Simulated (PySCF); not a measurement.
**C6H9B: a tour of settings**

Aim: see how C6H9B (`B[C@]12C[C@@H]3[C@H](C1)[C@@H]32`) answers to the choice of functional, basis, grid and SCF options.

Computed with PySCF 2.14.0, with density-fitted response routines of our own, on a single molecule, in the gas phase or a continuum. Atoms are numbered from 0 throughout.

## Step 1: The molecule as given

16 atoms, charge 0, multiplicity 1; geometry from: GFN2-xTB.

Bonds of the start (Å): B0–C1 1.55, C1–C2 1.55, C2–C3 1.51, C3–C4 1.52, C4–C5 1.51, C4–C6 1.50, C5–C1 1.55, C6–C1 1.59, C6–C3 1.50, B0–H7 1.17, B0–H8 1.17, C2–H9 1.09, C2–H10 1.09, C3–H11 1.08, C4–H12 1.08, C5–H13 1.09, C5–H14 1.09, C6–H15 1.07.

## Step 2: NMR shieldings: PBE0/pcSseg-1

What the job is given:

```
{"job": {"kind": "nmr", "xc": "PBE0", "basis": "pcSseg-1"}, "charge": 0, "multiplicity": 1}
B      2.104259     0.433540    -0.015103
C      0.596746     0.118293    -0.165587
C      0.009897    -1.243820    -0.608798
C     -1.106922    -0.990452     0.377628
C     -1.413956     0.496420     0.327864
C     -0.474993     1.106106    -0.687650
C     -0.277247    -0.017097     1.153952
H      2.467826     1.543700     0.051099
H      2.876592    -0.436829     0.106462
H      0.635564    -2.083023    -0.311696
H     -0.254388    -1.336157    -1.663209
H     -1.815105    -1.709593     0.756471
H     -2.353702     0.899808     0.669563
H     -0.739622     1.018320    -1.742481
H     -0.235688     2.141268    -0.453021
H     -0.026858     0.068461     2.193096
```

With the program's defaults for keys left out, this is: GIAO PBE0/pcSseg-1 NMR shielding, non-relativistic, gas phase.

Launch:

```
$ OMP_NUM_THREADS=1 python probes_run.py task.json out
```

One launch serves the whole session: the jobs run in the order shown.

Output:

```text
coarse grid: 13184 points
cycle   1  E = -258.3510254124  dE =  1.238e+00  |g| = 3.286e-01  |ddm| = 3.633e+00
cycle   2  E = -258.3430559111  dE =  7.970e-03  |g| = 4.002e-01  |ddm| = 8.564e-01
cycle   3  E = -258.3832901094  dE = -4.023e-02  |g| = 5.051e-02  |ddm| = 5.467e-01
cycle   4  E = -258.3838066591  dE = -5.165e-04  |g| = 1.590e-02  |ddm| = 7.676e-02
cycle   5  E = -258.3838618147  dE = -5.516e-05  |g| = 6.717e-03  |ddm| = 1.930e-02
cycle   6  E = -258.3838721528  dE = -1.034e-05  |g| = 1.371e-03  |ddm| = 7.259e-03
cycle   7  E = -258.3838726183  dE = -4.655e-07  |g| = 2.992e-04  |ddm| = 1.662e-03
final grid: 126808 points
cycle   8  E = -258.4268699547  dE = -5.431e-05  |g| = 8.872e-03  |ddm| = 6.192e-02
cycle   9  E = -258.4268535075  dE =  1.645e-05  |g| = 1.228e-02  |ddm| = 2.732e-02
cycle  10  E = -258.4268904973  dE = -3.699e-05  |g| = 7.617e-04  |ddm| = 1.543e-02
cycle  11  E = -258.4268906403  dE = -1.430e-07  |g| = 2.097e-04  |ddm| = 9.854e-04
cycle  12  E = -258.4268906493  dE = -9.007e-09  |g| = 8.372e-05  |ddm| = 2.476e-04
cycle  13  E = -258.4268906510  dE = -1.683e-09  |g| = 1.491e-05  |ddm| = 1.002e-04
cycle  14  E = -258.4268906510  dE = -5.264e-11  |g| = 4.267e-06  |ddm| = 1.843e-05
converged SCF energy = -258.4268906510

GIAO shielding tensors (ppm)
atom      isotropic    diamagn.    paramagn.     s11        s22        s33       span
  0 B       18.488     189.729    -171.241    -42.000    -24.768    122.232    164.232
  1 C      132.854     249.428    -116.574     79.919    146.259    172.382     92.464
  2 C      144.854     243.414     -98.560    125.912    152.067    156.584     30.672
  3 C      166.266     251.129     -84.863    135.643    153.451    209.704     74.061
  4 C      166.223     251.153     -84.930    135.646    153.423    209.600     73.954
  5 C      144.850     243.396     -98.546    125.815    152.126    156.609     30.794
  6 C      144.598     247.283    -102.685     84.274    141.037    208.485    124.212
  7 H       24.357      29.340      -4.983     17.431     27.054     28.586     11.155
  8 H       24.355      29.340      -4.985     17.432     27.041     28.590     11.158
  9 H       28.770      30.056      -1.285     25.598     27.129     33.583      7.985
 10 H       29.780      28.683       1.097     24.999     27.069     37.272     12.273
 11 H       29.825      31.961      -2.136     24.221     26.438     38.816     14.595
 12 H       29.819      31.958      -2.139     24.222     26.428     38.807     14.586
 13 H       29.779      28.669       1.109     24.999     27.064     37.273     12.274
 14 H       28.766      30.044      -1.278     25.593     27.126     33.580      7.987
 15 H       28.553      32.610      -4.057     24.657     26.020     34.982     10.326
```

It took 15 s on 1 thread of Arm Neoverse V2, shared host; peak memory 0.75 GiB.

Shifts follow as δ = σ(reference) − σ, with reference shieldings (ppm) from runs at the same level and on the same kind of geometry: 1H TMS 31.72, 13C TMS 186.9, 11B BF3·OEt2 100.1. The references are single molecules in the gas phase. Atoms listed in one row are averaged.

| atoms | environment | σ (ppm) | δ (ppm) | δ scaled to CDCl3 |
| --- | --- | --- | --- | --- |
| C1 | fully substituted sp3 carbon bonded to B | 132.9 | 54.1 | 50.9 |
| C6 | three-membered-ring carbon | 144.6 | 42.3 | 39.4 |
| C2, C5 | sp3 CH2 in a ring | 144.9 | 42.1 | 39.1 |
| C3, C4 | three-membered-ring carbon | 166.2 | 20.7 | 18.3 |
| H7, H8 | hydrogen on a boron bonded to C | 24.36 | 7.36 | – |
| H15 | hydrogen on a three-membered-ring carbon | 28.55 | 3.16 | 3.09 |
| H9, H14 | hydrogen on an sp3 CH2 in a ring | 28.77 | 2.95 | 2.89 |
| H10, H13 | hydrogen on an sp3 CH2 in a ring | 29.78 | 1.94 | 1.93 |
| H11, H12 | hydrogen on a three-membered-ring carbon | 29.82 | 1.89 | 1.89 |
| B0 | boron bonded to C, 2 H | 18.5 | 81.6 | – |

The scaled column applies a straight-line fit of computed shieldings to shifts measured in CDCl3 (root-mean-square error 0.16 ppm for H, 1.9 ppm for C).

The run also stored atomic charges by several schemes (e):

| atoms | Mulliken | IAO | Hirshfeld | ESP fit |
| --- | --- | --- | --- | --- |
| B0 | 0.28 | 0.05 | 0.15 | 0.28 |
| C1 | -0.64 | -0.10 | -0.05 | 0.16 |
| C2, C5 | 0.07 | -0.25 | -0.07 | -0.26 |
| C3, C4 | -0.19 | -0.14 | -0.05 | -0.07 |
| C6 | -0.05 | -0.14 | -0.04 | -0.24 |

Mayer bond orders: B0–C1 0.99, C1–C2 0.95, C2–C3 0.98, C3–C4 0.93, C4–C5 0.98, C4–C6 0.88, C5–C1 0.95, C6–C1 0.87, C6–C3 0.88.

Ring of atoms C1, C2, C3, C6: NICS(0) -5.9, NICS(1) -4.3, NICS(1)zz -1.1 ppm (means of both faces; NICS(1) differs between them: -8.5 and -0.1). The ring holds saturated atoms, so no π current runs round it: these values come from its σ bonds, any local π bonds and neighbouring rings, and say nothing of aromaticity.

The two faces differ (NICS(1)zz -5.0 and 2.7 ppm, in the same order).

Ring of atoms C1, C4, C5, C6: NICS(0) -5.9, NICS(1) -4.3, NICS(1)zz -1.2 ppm (means of both faces; NICS(1) differs between them: -8.6 and 0.0). The ring holds saturated atoms, so no π current runs round it: these values come from its σ bonds, any local π bonds and neighbouring rings, and say nothing of aromaticity.

The two faces differ (NICS(1)zz -5.0 and 2.7 ppm, in the same order).

Ring of atoms C3, C4, C6: NICS(0) -38.2, NICS(1) -7.6, NICS(1)zz -26.8 ppm (means of both faces; NICS(1) differs between them: -9.9 and -5.3). The ring holds saturated atoms, so no π current runs round it: these values come from its σ bonds, any local π bonds and neighbouring rings, and say nothing of aromaticity.

In rings of three or four atoms NICS is ruled by the nearby σ bonds, so it says little on aromaticity.

## Step 3: Ultraviolet spectrum: PBE0/def2-SVPD

Settings changed since step 2:

```diff
@@ -1,2 +1,2 @@
-{"job": {"kind": "nmr", "xc": "PBE0", "basis": "pcSseg-1"}, "charge": 0, "multiplicity": 1}
+{"job": {"kind": "uv", "xc": "PBE0", "basis": "def2-SVPD", "nstates": 6, "ntriplets": 2}, "charge": 0, "multiplicity": 1}
 B      2.104259     0.433540    -0.015103
```

With the program's defaults for keys left out, this is: TDDFT PBE0/def2-SVPD, vertical, gas phase, core orbitals frozen in the response.

Output:

```text
coarse grid: 13184 points
cycle   1  E = -258.2174610480  dE =  1.172e+00  |g| = 3.166e-01  |ddm| = 9.168e+00
cycle   2  E = -258.2095269642  dE =  7.934e-03  |g| = 3.872e-01  |ddm| = 2.089e+00
cycle   3  E = -258.2481729984  dE = -3.865e-02  |g| = 4.819e-02  |ddm| = 1.660e+00
cycle   4  E = -258.2486594762  dE = -4.865e-04  |g| = 1.651e-02  |ddm| = 4.124e-01
cycle   5  E = -258.2487223035  dE = -6.283e-05  |g| = 6.410e-03  |ddm| = 6.330e-02
cycle   6  E = -258.2487320052  dE = -9.702e-06  |g| = 1.318e-03  |ddm| = 2.089e-02
final grid: 126808 points
cycle   7  E = -258.2908387754  dE = -5.244e-05  |g| = 8.567e-03  |ddm| = 3.826e-01
cycle   8  E = -258.2908231751  dE =  1.560e-05  |g| = 1.177e-02  |ddm| = 8.825e-02
cycle   9  E = -258.2908582963  dE = -3.512e-05  |g| = 6.406e-04  |ddm| = 5.533e-02
cycle  10  E = -258.2908583935  dE = -9.717e-08  |g| = 1.871e-04  |ddm| = 5.341e-03
cycle  11  E = -258.2908584008  dE = -7.306e-09  |g| = 7.972e-05  |ddm| = 7.055e-04
cycle  12  E = -258.2908584023  dE = -1.555e-09  |g| = 1.691e-05  |ddm| = 3.056e-04
cycle  13  E = -258.2908584024  dE = -7.424e-11  |g| = 4.025e-06  |ddm| = 7.820e-05
converged SCF energy = -258.2908584024

Static polarisability (au): isotropic 74.599, principal 66.587 73.973 83.236

Singlet excitations
state   eV       nm        f      main configurations
  1   4.5234    274.1   0.00013   H->L 0.98
  2   4.9014    253.0   0.02228   H-1->L 0.94
  3   5.5334    224.1   0.00030   H-2->L 0.93
  4   5.9451    208.5   0.00434   H-3->L 0.91
  5   6.6368    186.8   0.11287   H-4->L 0.89
  6   6.7750    183.0   0.00005   H-5->L 0.91

Triplet excitations (Tamm-Dancoff, eV): 4.3255 4.3937
```

Run time: 22 s. Hardware: 1 thread of Arm Neoverse V2, shared host; peak memory 0.87 GiB.

Frontier orbitals and where they lie:

| orbital | eV | atoms |
| --- | --- | --- |
| HOMO−3 | -8.66 | C6 17 %, C1 16 %, C4 11 % |
| HOMO−2 | -8.53 | C2 16 %, C5 16 %, B0 13 % |
| HOMO−1 | -7.71 | C4 20 %, C3 20 %, C1 13 % |
| HOMO | -7.28 | C6 30 %, C3 15 %, C4 14 % |
| LUMO | -1.46 | B0 51 %, C1 12 %, H8 10 % |
| LUMO+1 | 0.81 | B0 41 %, H15 6 %, C6 5 % |
| LUMO+2 | 1.24 | B0 16 %, H12 14 %, H11 14 % |

With each of the 6 states as a Gaussian band of 0.4 eV half-width at 1/e, the curve within the window shown has maxima at 253 nm (ε 910), 187 nm (ε 4,600) L/(mol cm). Beyond the last state computed it falls off for lack of states. The curve at chosen wavelengths:

| nm | ε (L/mol/cm) |
| --- | --- |
| 175 | 1378 |
| 181 | 3527 |
| 186 | 4568 |
| 192 | 3706 |
| 197 | 2203 |
| 203 | 909 |
| 209 | 375 |
| 214 | 215 |
| 220 | 147 |
| 225 | 159 |
| 231 | 271 |
| 237 | 481 |
| 242 | 680 |
| 248 | 858 |
| 253 | 905 |
| 259 | 830 |
| 265 | 658 |
| 270 | 493 |
| 276 | 316 |
| 281 | 202 |
| 287 | 110 |
| 293 | 56 |
| 298 | 31 |
| 304 | 14 |
| 309 | 7 |
| 315 | 3 |

Further results of this job:

| property | computed |
| --- | --- |
| dipole moment (D) | 0.88 |
| polarisability (Å³) | 11.05 |
| HOMO–LUMO gap (eV) | 5.82 |
| −ε(HOMO) (eV) | 7.28 |

## Step 4: Indirect couplings: PBE0/IGLO-II in acetonitrile

Settings changed since step 3:

```diff
@@ -1,2 +1,2 @@
-{"job": {"kind": "uv", "xc": "PBE0", "basis": "def2-SVPD", "nstates": 6, "ntriplets": 2}, "charge": 0, "multiplicity": 1}
+{"job": {"kind": "j", "xc": "PBE0", "basis": "IGLO-II", "solvent": "acetonitrile", "scf": {"aux": "def2-universal-jkfit"}, "grid": 4}, "charge": 0, "multiplicity": 1}
 B      2.104259     0.433540    -0.015103
```

Method: PBE0/IGLO-II indirect spin-spin coupling, non-relativistic, IEF-PCM acetonitrile.

Output:

```text
final grid: 341128 points
cycle   1  E = -258.4894652737  dE =  1.232e+00  |g| = 3.298e-01  |ddm| = 3.195e+00
cycle   2  E = -258.4854913109  dE =  3.974e-03  |g| = 3.705e-01  |ddm| = 6.834e-01
cycle   3  E = -258.5198192501  dE = -3.433e-02  |g| = 5.600e-02  |ddm| = 4.259e-01
cycle   4  E = -258.5204215324  dE = -6.023e-04  |g| = 1.834e-02  |ddm| = 7.606e-02
cycle   5  E = -258.5204951802  dE = -7.365e-05  |g| = 6.372e-03  |ddm| = 1.915e-02
cycle   6  E = -258.5205044573  dE = -9.277e-06  |g| = 1.173e-03  |ddm| = 6.202e-03
cycle   7  E = -258.5205047902  dE = -3.329e-07  |g| = 2.712e-04  |ddm| = 1.235e-03
cycle   8  E = -258.5205048045  dE = -1.425e-08  |g| = 9.916e-05  |ddm| = 2.758e-04
cycle   9  E = -258.5205048068  dE = -2.360e-09  |g| = 1.281e-05  |ddm| = 9.051e-05
cycle  10  E = -258.5205048069  dE = -5.343e-11  |g| = 2.884e-06  |ddm| = 1.924e-05
converged SCF energy = -258.5205048069

Indirect spin-spin couplings (Hz)
  i      j    bonds     total        FC       PSO       DSO        SD
  0 B    1 C    1     60.337    62.250    -2.401     0.262     0.226
  0 B    2 C    2      0.433     0.710    -0.240    -0.016    -0.021
  0 B    3 C    3      4.509     4.330     0.291    -0.100    -0.013
  0 B    4 C    3      4.502     4.323     0.292    -0.100    -0.013
  0 B    5 C    2      0.442     0.724    -0.243    -0.017    -0.022
  0 B    6 C    2     -1.078    -0.728    -0.167     0.026    -0.208
  0 B    7 H    1    111.808   112.697    -2.023     0.484     0.650
  0 B    8 H    1    111.837   112.727    -2.024     0.484     0.651
  0 B    9 H    3      2.993     3.252    -0.253     0.016    -0.022
  0 B   10 H    3      0.075     0.180     0.193    -0.297    -0.001
  0 B   11 H    4      1.779     1.777     0.495    -0.494     0.001
  0 B   12 H    4      1.773     1.771     0.495    -0.494     0.001
  0 B   13 H    3      0.078     0.181     0.194    -0.296    -0.001
  0 B   14 H    3      2.983     3.243    -0.253     0.015    -0.022
  0 B   15 H    3      1.317     1.186     0.064    -0.038     0.105
  1 C    2 C    1     25.010    24.399     0.337     0.274         -
  1 C    3 C    2     -5.337    -5.310    -0.107     0.080         -
  1 C    4 C    2     -5.310    -5.281    -0.108     0.079         -
  1 C    5 C    1     24.968    24.356     0.338     0.274         -
  1 C    6 C    1     17.313    15.521     1.504     0.288         -
  1 C    7 H    2      2.574     2.986    -0.447     0.034         -
  1 C    8 H    2      2.593     3.006    -0.447     0.034         -
  1 C    9 H    2     -2.706    -2.853     0.156    -0.009         -
  1 C   10 H    2     -2.939    -3.124     0.251    -0.066         -
  1 C   11 H    3      6.885     6.957     0.485    -0.557         -
  1 C   12 H    3      6.893     6.965     0.485    -0.557         -
  1 C   13 H    2     -2.940    -3.125     0.250    -0.065         -
  1 C   14 H    2     -2.712    -2.859     0.156    -0.009         -
  1 C   15 H    2      3.692     3.385     0.563    -0.256         -
  2 C    3 C    1     36.114    35.831     0.022     0.262         -
  2 C    4 C    2     -0.421    -0.353    -0.070     0.002         -
  2 C    5 C    2      5.987     6.132    -0.189     0.044         -
  2 C    6 C    2     -8.579    -8.503    -0.129     0.053         -
  2 C    7 H    3      5.449     5.525     0.209    -0.286         -
  2 C    8 H    3      3.363     3.399    -0.091     0.056         -
  2 C    9 H    1    130.766   129.467     0.321     0.978         -
  2 C   10 H    1    124.970   123.703     0.284     0.983         -
  2 C   11 H    2      0.540     0.511     0.346    -0.316         -
  2 C   12 H    3      0.169     0.230     0.449    -0.511         -
  2 C   13 H    3      2.288     2.270    -0.116     0.134         -
  2 C   14 H    3      7.007     7.049     0.437    -0.479         -
  2 C   15 H    3      0.991     1.067     0.368    -0.444         -
  3 C    4 C    1     17.994    18.415    -0.680     0.258         -
  3 C    5 C    2     -0.421    -0.352    -0.071     0.002         -
  3 C    6 C    1      9.542    10.007    -0.721     0.257         -
  3 C    7 H    4     -0.404    -0.431     0.354    -0.327         -
  3 C    8 H    4     -0.167    -0.187     0.226    -0.206         -
  3 C    9 H    2     -3.882    -3.984     0.159    -0.056         -
  3 C   10 H    2     -3.956    -4.068     0.239    -0.127         -
  3 C   11 H    1    165.220   164.286    -0.160     1.094         -
  3 C   12 H    2      2.923     2.890     0.279    -0.246         -
  3 C   13 H    3      2.438     2.432     0.153    -0.147         -
  3 C   14 H    3      7.271     7.328     0.472    -0.529         -
  3 C   15 H    2     -1.984    -2.039     0.459    -0.404         -
  4 C    5 C    1     36.130    35.844     0.024     0.262         -
  4 C    6 C    1      9.580    10.044    -0.721     0.257         -
  4 C    7 H    4     -0.168    -0.188     0.226    -0.205         -
  4 C    8 H    4     -0.406    -0.433     0.354    -0.327         -
  4 C    9 H    3      7.273     7.330     0.472    -0.529         -
  4 C   10 H    3      2.442     2.436     0.153    -0.147         -
  4 C   11 H    2      2.918     2.885     0.279    -0.246         -
  4 C   12 H    1    165.325   164.392    -0.161     1.094         -
  4 C   13 H    2     -3.934    -4.047     0.240    -0.127         -
  4 C   14 H    2     -3.894    -3.996     0.158    -0.056         -
  4 C   15 H    2     -1.967    -2.021     0.460    -0.405         -
  5 C    6 C    2     -8.629    -8.556    -0.126     0.053         -
  5 C    7 H    3      3.291     3.327    -0.091     0.054         -
  5 C    8 H    3      5.370     5.448     0.208    -0.285         -
  5 C    9 H    3      7.012     7.053     0.437    -0.479         -
  5 C   10 H    3      2.289     2.271    -0.116     0.134         -
  5 C   11 H    3      0.177     0.239     0.449    -0.511         -
  5 C   12 H    2      0.548     0.518     0.346    -0.316         -
  5 C   13 H    1    125.068   123.803     0.282     0.983         -
  5 C   14 H    1    130.741   129.445     0.319     0.977         -
  5 C   15 H    3      0.995     1.070     0.370    -0.445         -
  6 C    7 H    3     -0.776    -0.777     0.041    -0.040         -
  6 C    8 H    3     -0.779    -0.780     0.043    -0.042         -
  6 C    9 H    3      3.235     3.311     0.012    -0.089         -
  6 C   10 H    3     12.365    12.476     0.416    -0.527         -
  6 C   11 H    2     -2.651    -2.682     0.380    -0.350         -
  6 C   12 H    2     -2.665    -2.696     0.380    -0.349         -
  6 C   13 H    3     12.349    12.459     0.417    -0.527         -
  6 C   14 H    3      3.246     3.322     0.012    -0.088         -
  6 C   15 H    1    183.713   183.535    -0.918     1.096         -
  7 H    8 H    2      1.799     2.164     1.651    -2.015         -
  7 H    9 H    4     -0.199    -0.034     0.927    -1.092         -
  7 H   10 H    4     -0.430    -0.310     0.972    -1.092         -
  7 H   11 H    5      0.415     0.509     1.266    -1.360         -
  7 H   12 H    5     -0.160    -0.080     0.938    -1.018         -
  7 H   13 H    4     -0.244    -0.158     0.607    -0.694         -
  7 H   14 H    4     -0.159    -0.205    -0.961     1.008         -
  8 H    9 H    4     -0.160    -0.207    -0.963     1.010         -
  8 H   10 H    4     -0.242    -0.156     0.601    -0.688         -
  8 H   11 H    5     -0.163    -0.083     0.940    -1.020         -
  8 H   12 H    5      0.423     0.517     1.267    -1.361         -
  8 H   13 H    4     -0.430    -0.310     0.966    -1.086         -
  8 H   14 H    4     -0.198    -0.033     0.927    -1.092         -
  9 H   10 H    2     -9.673    -9.681     2.192    -2.184         -
  9 H   11 H    3      2.244     2.375     0.652    -0.783         -
  9 H   12 H    4     -0.282    -0.121     1.979    -2.139         -
  9 H   13 H    4     -0.243    -0.119     1.477    -1.601         -
  9 H   14 H    4      0.237     0.388     1.904    -2.055         -
  9 H   15 H    4     -0.259    -0.107     0.795    -0.947         -
 10 H   11 H    3     -0.217    -0.069     1.243    -1.390         -
 10 H   14 H    4     -0.241    -0.117     1.477    -1.601         -
 10 H   15 H    4      2.117     2.309     2.195    -2.387         -
 11 H   12 H    3      3.187     3.296     0.443    -0.551         -
 11 H   14 H    4     -0.279    -0.118     1.980    -2.140         -
 11 H   15 H    3      3.136     3.304     1.060    -1.228         -
 12 H   13 H    3     -0.220    -0.072     1.244    -1.392         -
 12 H   14 H    3      2.238     2.370     0.652    -0.784         -
 12 H   15 H    3      3.124     3.292     1.061    -1.228         -
 13 H   14 H    2     -9.647    -9.654     2.194    -2.186         -
 13 H   15 H    4      2.132     2.324     2.196    -2.388         -
 14 H   15 H    4     -0.258    -0.106     0.797    -0.949         -
```

Wall time 42 s (1 thread of Arm Neoverse V2, shared host); peak memory 0.96 GiB.

Couplings of 1 Hz or more over one to four bonds, nine at most for each number, with means over like pairs (isotopes 11B, 13C, 1H):

| pair | bonds | J (Hz) | Fermi contact (Hz) | dihedral (°) |
| --- | --- | --- | --- | --- |
| C6–H15 | 1 | 183.7 | 183.5 | – |
| C3–H11 | 1 | 165.3 | 164.3 | – |
| C2–H9 | 1 | 130.8 | 129.5 | – |
| C2–H10 | 1 | 125.0 | 123.8 | – |
| B0–H7 | 1 | 111.8 | 112.7 | – |
| B0–C1 | 1 | 60.3 | 62.2 | – |
| C2–C3 | 1 | 36.1 | 35.8 | – |
| C1–C2 | 1 | 25.0 | 24.4 | – |
| C3–C4 | 1 | 18.0 | 18.4 | – |
| H9–H10 | 2 | -9.7 | -9.7 | – |
| C2–C6 | 2 | -8.6 | -8.5 | – |
| C2–C5 | 2 | 6.0 | 6.1 | – |
| C1–C3 | 2 | -5.3 | -5.3 | – |
| C3–H10 | 2 | -3.9 | -4.1 | – |
| C3–H9 | 2 | -3.9 | -4.0 | – |
| C1–H15 | 2 | 3.7 | 3.4 | – |
| C1–H10 | 2 | -2.9 | -3.1 | – |
| C3–H12 | 2 | 2.9 | 2.9 | – |
| C6–H10 | 3 | 12.4 | 12.5 | – |
| C3–H14 | 3 | 7.3 | 7.3 | -150 |
| C2–H14 | 3 | 7.0 | 7.1 | 179 |
| C1–H11 | 3 | 6.9 | 7.0 | – |
| B0–C3 | 3 | 4.5 | 4.3 | – |
| C2–H7 | 3 | 4.4 | 4.4 | – |
| C6–H9 | 3 | 3.2 | 3.3 | – |
| H11–H12 | 3 | 3.2 | 3.3 | 0 |
| H11–H15 | 3 | 3.1 | 3.3 | 15 |
| H10–H15 | 4 | 2.1 | 2.3 | – |
| B0–H11 | 4 | 1.8 | 1.8 | – |

The spin-dipole term was solved for some atoms only; pairs without it lack that part.

Quadrupole couplings from the field gradients of the same density:

| atom | isotope | eQq/h (MHz) | η |
| --- | --- | --- | --- |
| B0 | 11B | 5.943 | 0.02 |

Joined with the shifts from before (PBE0/pcSseg-1, scaled to CDCl3 for protons on carbon, raw for the others), the couplings predict the line list below for 500 MHz. Couplings to quadrupolar nuclei are left out.

1H NMR δ 7.36 (br, 2H), 3.09 (tt, J = 3.1, 2.1 Hz, 1H), 2.89 (dd, J = 9.7, 2.2 Hz, 2H), 1.93 (dd, J = 9.7, 2.1 Hz, 2H), 1.89 (dd, J = 3.1, 2.2 Hz, 2H). The letters are first-order; like nuclei with unlike couplings give more lines.

(Part 1 of 2 ends here.)
